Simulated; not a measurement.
# MnH2O2 (Pyrochroite): the cost of one run

Method: DFT PBE+U (U_eff = 3.9 eV on Mn 3d), scalar-relativistic, plane waves, PAW.

The runs add the D3(BJ) dispersion term to the functional named.

4 further runs of the same task are left out: 4 set aside as unsound or not needed.

**1. The starting structure**

It takes space group P-3m1 (No. 164, trigonal). The conventional cell has a = 3.250 Å, b = 3.250 Å, c = 4.480 Å, α = 90.00°, β = 90.00°, γ = 120.00°. Mn (site symmetry -3m) has 6 O at 2.13 Å as nearest neighbours. Around H (site symmetry 3m) lie 1 O at 0.99 Å. O (site symmetry 3m) has 1 H at 0.99 Å as nearest neighbours.

Coordinates:

```cif
data_structure
_symmetry_space_group_name_H-M 'P-3m1'
_symmetry_Int_Tables_number 164
_cell_length_a 3.2500
_cell_length_b 3.2500
_cell_length_c 4.4800
_cell_angle_alpha 90.000
_cell_angle_beta 90.000
_cell_angle_gamma 120.000
_cell_volume 40.98
loop_
_atom_site_label
_atom_site_type_symbol
_atom_site_symmetry_multiplicity
_atom_site_Wyckoff_symbol
_atom_site_fract_x
_atom_site_fract_y
_atom_site_fract_z
_atom_site_occupancy
Mn1 Mn 1 a 0.00000 0.00000 0.00000 1
H1 H 2 d 0.33333 0.66667 0.44600 1
O1 O 2 d 0.33333 0.66667 0.22600 1
```

Starting moments: Mn 5.00 μB.

**2. First run, at the start cell**

Contents of input.yaml:

```yaml
crystal:
  lattice:
    - [3.25, 0.0, 0.0]
    - [-1.625, 2.8145825623, 0.0]
    - [0.0, 0.0, 4.48]
  atoms:
    - { symbol: Mn, position: [0.0, 0.0, 0.0], spin: 5.0 }
    - { symbol: H, position: [0.3333333333, 0.6666666667, 0.446] }
    - { symbol: H, position: [0.6666666667, 0.3333333333, 0.554] }
    - { symbol: O, position: [0.3333333333, 0.6666666667, 0.226] }
    - { symbol: O, position: [0.6666666667, 0.3333333333, 0.774] }
basis:
  ecutwfc: 420
  ecutrho_ratio: 4
kpoints:
  mp_grid: { grid: [5, 5, 3] }
hamiltonian:
  xc: pbe
  hubbard: { sites: [{ species: Mn, l: d, u_eff: 3.9 }] }
  dispersion: d3bj
scf:
  occupations: { method: gaussian, width: 0.05 }
output:
  forces: true
  stress: true
  eigenvalues: true
  populations: true
  hubbard: { sites: [{ species: Mn, l: d }] }
magnetization:
  spin_polarized: true
```

On the command line:

```console
$ dft run input.yaml --threads 2 --pin off --max-ram 5120MiB --backend cpu --events-out ev --progress --plain --runs-dir out
```

What time and memory should one allow on 2 threads of Arm Neoverse N1, shared host?

About 3.9 s, with a peak of 0.31 GiB.
